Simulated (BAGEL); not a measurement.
# CH3F3Si (SiMeF3): HF/STO-3G (density fitting with qzvpp-jkfit)

What is the energy change on altering one bond length of CH3F3Si (SiMeF3) at HF/STO-3G (density fitting with qzvpp-jkfit)? 

Program for the calculation: BAGEL 1.2.2.

4 further runs of the same task are left out: 2 that didn't finish, 2 set aside as unsound or not needed.

## (1) The structure to begin with

CH3F3Si has 8 atoms, charge 0, and is taken as a singlet. SMILES: `C[Si](F)(F)F`. The shape is that of a GFN2-xTB optimisation.

Bond lengths: Si1–C2 1.870 Å, Si1–F6 1.587 Å, Si1–F7 1.587 Å, Si1–F8 1.587 Å, C2–H3 1.086 Å, C2–H4 1.087 Å, C2–H5 1.087 Å. Some angles: C2–Si1–F6 114.4°, C2–Si1–F7 114.2°, C2–Si1–F8 114.4°, F6–Si1–F7 104.3°, F6–Si1–F8 104.0°, F7–Si1–F8 104.3°, Si1–C2–H3 111.3°, Si1–C2–H4 111.3°, Si1–C2–H5 111.3°, H3–C2–H4 107.6°.

## (2) The energy at HF/STO-3G (density fitting with qzvpp-jkfit)

calc.json

```json
{ "bagel": [

{
  "title": "molecule",
  "basis": "sto-3g",
  "df_basis": "qzvpp-jkfit",
  "angstrom": true,
  "geometry": [
    { "atom": "Si", "xyz": [      -0.001490,       0.002900,      -0.837970 ] },
    { "atom": "C", "xyz": [       0.001870,      -0.002810,       1.032360 ] },
    { "atom": "H", "xyz": [      -1.008150,       0.052670,       1.428860 ] },
    { "atom": "H", "xyz": [       0.557480,       0.842940,       1.428490 ] },
    { "atom": "H", "xyz": [       0.458820,      -0.908230,       1.423800 ] },
    { "atom": "F", "xyz": [       1.442290,      -0.020010,      -1.496840 ] },
    { "atom": "F", "xyz": [      -0.707120,       1.269360,      -1.483570 ] },
    { "atom": "F", "xyz": [      -0.743700,      -1.236820,      -1.495130 ] }
  ]
},

{
  "title": "hf"
},

{
  "title": "print",
  "file": "orbitals.molden",
  "orbitals": true
}

]}
```

Launch:

```console
$ BAGEL_NUM_THREADS=1 BAGEL calc.json > calc.out
```

The program printed:

```text
* using 1 threads per process

  ===============================================================
  ===============================================================

  *** Geometry ***

  { "atom" : "Si", "xyz" : [     -0.002816,      0.005480,     -1.583534 ] },
  { "atom" : "C", "xyz" : [      0.003534,     -0.005310,      1.950878 ] },
  { "atom" : "H", "xyz" : [     -1.905127,      0.099532,      2.700154 ] },
  { "atom" : "H", "xyz" : [      1.053485,      1.592926,      2.699455 ] },
  { "atom" : "H", "xyz" : [      0.867044,     -1.716306,      2.690592 ] },
  { "atom" : "F", "xyz" : [      2.725533,     -0.037813,     -2.828618 ] },
  { "atom" : "F", "xyz" : [     -1.336263,      2.398743,     -2.803541 ] },
  { "atom" : "F", "xyz" : [     -1.405389,     -2.337251,     -2.825386 ] },

  Number of auxiliary basis functions:      488

  Since a DF basis is specified, we compute 2- and 3-index integrals:
    o Being stored without compression. Storage requirement is 0.004 GB

  Number of basis functions:       32
  Number of electrons      :       50

    * METHOD: MOLECULE                             0.12

  *** RHF ***

  === Nuclear Repulsion ===
   261.9277949919

      * DIIS with orbital gradients will be used.

  === RHF iteration (sto-3g) ===
      0       -618.83732787          0.01685911           0.01
      1       -618.95447495          0.00323106           0.01
      2       -618.95879545          0.00090070           0.01
      3       -618.95937798          0.00023880           0.01
      4       -618.95941625          0.00004397           0.01
      5       -618.95941761          0.00000451           0.01
      6       -618.95941762          0.00000106           0.01
      7       -618.95941762          0.00000033           0.01
      8       -618.95941762          0.00000007           0.01
      9       -618.95941762          0.00000001           0.01
     10       -618.95941762          0.00000000           0.01
    * SCF iteration converged.

    * Permanent dipole moment:
           (   -0.001652,     0.000253,    -0.791719) a.u.

    * METHOD: HF                                   0.21

    * METHOD: PRINT                                0.00

  ===============================================================
```

Wall time 0.62 s (1 thread of Intel Xeon 6975P-C (Granite Rapids), shared host); peak memory 0.08 GiB.

## (3) The distorted shape at the same level

job.json

```json
{ "bagel": [

{
  "title": "molecule",
  "basis": "sto-3g",
  "df_basis": "qzvpp-jkfit",
  "angstrom": true,
  "geometry": [
    { "atom": "Si", "xyz": [    0.592274,    0.994670,   -0.312245 ] },
    { "atom": "C", "xyz": [    0.595634,    0.988960,    1.558085 ] },
    { "atom": "H", "xyz": [   -0.414386,    1.044440,    1.954585 ] },
    { "atom": "H", "xyz": [    1.151244,    1.834710,    1.954215 ] },
    { "atom": "H", "xyz": [    1.052584,    0.083540,    1.949525 ] },
    { "atom": "F", "xyz": [    2.036054,    0.971760,   -0.971115 ] },
    { "atom": "F", "xyz": [   -0.113356,    2.261130,   -0.957845 ] },
    { "atom": "F", "xyz": [   -0.743700,   -1.236820,   -1.495130 ] }
  ]
},
{
  "title": "hf"
},
{
  "title": "print",
  "file": "orbitals.molden",
  "orbitals": true
}

]}
```

Launch:

```console
$ BAGEL_NUM_THREADS=1 BAGEL job.json > job.out
```

The program printed:

```text
* using 1 threads per process

  ===============================================================
  ===============================================================

  *** Geometry ***

  { "atom" : "Si", "xyz" : [      1.119236,      1.879654,     -0.590058 ] },
  { "atom" : "C", "xyz" : [      1.125585,      1.868864,      2.944354 ] },
  { "atom" : "H", "xyz" : [     -0.783076,      1.973706,      3.693630 ] },
  { "atom" : "H", "xyz" : [      2.175536,      3.467099,      3.692931 ] },
  { "atom" : "H", "xyz" : [      1.989095,      0.157868,      3.684068 ] },
  { "atom" : "F", "xyz" : [      3.847584,      1.836360,     -1.835141 ] },
  { "atom" : "F", "xyz" : [     -0.214212,      4.272916,     -1.810065 ] },
  { "atom" : "F", "xyz" : [     -1.405389,     -2.337251,     -2.825386 ] },

  Number of auxiliary basis functions:      488

  Since a DF basis is specified, we compute 2- and 3-index integrals:
    o Being stored without compression. Storage requirement is 0.004 GB

  Number of basis functions:       32
  Number of electrons      :       50

    * METHOD: MOLECULE                             0.19

  *** RHF ***

  === Nuclear Repulsion ===
   229.2297043892

      * DIIS with orbital gradients will be used.

  === RHF iteration (sto-3g) ===
      0       -618.36151312          0.01862494           0.03
      1       -618.27900335          0.02010169           0.02
      2       -618.62817318          0.00670190           0.02
      3       -618.65858787          0.00157381           0.02
      4       -618.66005482          0.00025898           0.02
      5       -618.66009504          0.00008757           0.02
      6       -618.66010051          0.00003246           0.02
      7       -618.66010161          0.00001731           0.02
      8       -618.66010224          0.00001331           0.02
      9       -618.66010297          0.00000734           0.02
     10       -618.66010315          0.00000262           0.02
     11       -618.66010316          0.00000056           0.02
     12       -618.66010316          0.00000017           0.02
     13       -618.66010316          0.00000005           0.02
     14       -618.66010316          0.00000002           0.02
     15       -618.66010316          0.00000001           0.02
     16       -618.66010316          0.00000001           0.02
     17       -618.66010316          0.00000001           0.02
    * SCF iteration converged.

    * Permanent dipole moment:
           (   -0.356903,    -0.591130,    -1.031151) a.u.

    * METHOD: HF                                   0.43

    * METHOD: PRINT                                0.00

  ===============================================================
```

Run time: 0.97 s. Hardware: 1 thread of Intel Xeon 6975P-C (Granite Rapids), shared host; peak memory 0.08 GiB.

## (4) What came out

At HF/STO-3G (density fitting with qzvpp-jkfit):

| quantity | value |
| --- | --- |
| first shape: total energy | -618.95942 Eh |
| first shape: dipole moment | 2.01 D |
| first shape: HOMO energy | -10.47 eV |
| first shape: LUMO energy | 12.17 eV |
| first shape: HOMO–LUMO gap | 22.65 eV |
| distorted shape: total energy | -618.66010 Eh |
| distorted shape: dipole moment | 3.15 D |
| distorted shape: HOMO energy | -4.87 eV |
| distorted shape: LUMO energy | 3.24 eV |
| distorted shape: HOMO–LUMO gap | 8.11 eV |
| energy change with the Si1–F8 bond stretched from 1.587 to 2.857 Å | 8.145 eV |

What this shows: One bond (distorted shape) is far stretched, which a spin-restricted single reference describes badly; a broken-symmetry solution may lie lower. With the Si1–F8 bond stretched from 1.587 to 2.857 Å the energy rises by 8.14 eV (188 kcal/mol). The first shape isn't relaxed at this level, so the change isn't measured from a minimum. A restricted reference can't describe the breaking bond well at this length. The minimal basis adds a large error of its own.
